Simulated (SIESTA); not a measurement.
Crystal: YTi.

```xyz
2
Lattice="0.0000 2.7103 2.7103 2.7103 0.0000 2.7103 2.7103 2.7103 0.0000" Properties=species:S:1:pos:R:3 pbc="T T T"
Y     0.0000    0.0000    0.0000
Ti    2.7103    2.7103    2.7103
```

The cell was built by a generator and needn't be a form met in nature.

```yaml
Program: SIESTA 5.4.2
Task: relaxation of cell and atoms
Functional: vdW-DF-cx
Potentials_or_basis: PseudoDojo 0.4 standard (PBE files, fully relativistic)
Basis: DZP (energy shift 0.002 Ry; radii capped at 9.5 bohr)
Grid_cutoff: 800 Ry
Energy_shift: 0.002 Ry
k_mesh: 7 × 7 × 7
Occupations: fermi-dirac, width 0.05 eV
Spin: non-collinear spin, ferromagnetic start, spin-orbit coupling
Starting_moments: "[[0.0, 0.0, 0.0], [0.0, 0.0, 1.0]] μB"
```

At the start: pressure 14.7 GPa; volume 19.91 Å³/atom.

**Question.** Where does the relaxation end?

**Answer.** Over 3 steps the energy falls by 195.6 meV/atom and the volume is 25.23 Å³/atom (+26.7 %); space group Fm-3m (No. 225, to 0.05 Å); moment 0.88 μB per cell.

The path:
| step | energy change (eV) | largest force (eV/Å) | pressure (GPa) | volume (Å³) |
| --- | --- | --- | --- | --- |
| 1 | 0.0000 | 0.0000 | 14.74 | 39.82 |
| 2 | -0.0279 | 0.0000 | 14.08 | 40.18 |
| 3 | -0.3912 | 0.0000 | 0.05 | 50.45 |

Final structure:
```cif
data_structure
_symmetry_space_group_name_H-M 'P 1'
_symmetry_Int_Tables_number 1
_cell_length_a 4.1476
_cell_length_b 4.1476
_cell_length_c 4.1476
_cell_angle_alpha 60.000
_cell_angle_beta 60.000
_cell_angle_gamma 60.000
_cell_volume 50.45
loop_
_atom_site_label
_atom_site_type_symbol
_atom_site_fract_x
_atom_site_fract_y
_atom_site_fract_z
_atom_site_occupancy
Y1 Y 0.00000 0.00000 0.00000 1
Ti1 Ti 0.50000 0.50000 0.50000 1
```

Caveat: semicore shells carry a single zeta, which can move pressures by several GPa and volumes by a few percent; the volume moved by over 15 %; the potentials were made for another functional, which shifts forces and pressure; the basis of atomic orbitals isn't converged, which shifts pressures, moduli and gaps.

Time and hardware: the vdW-DF-cx cell relaxation with spin-orbit coupling behind this (2 atoms in its input) needed 32 min of wall time on one thread of AMD EPYC 7B13 (Zen 3). Command: `siesta YTi.fdf > YTi.out 2>&1`. The host was shared with other jobs, which can slow a run.
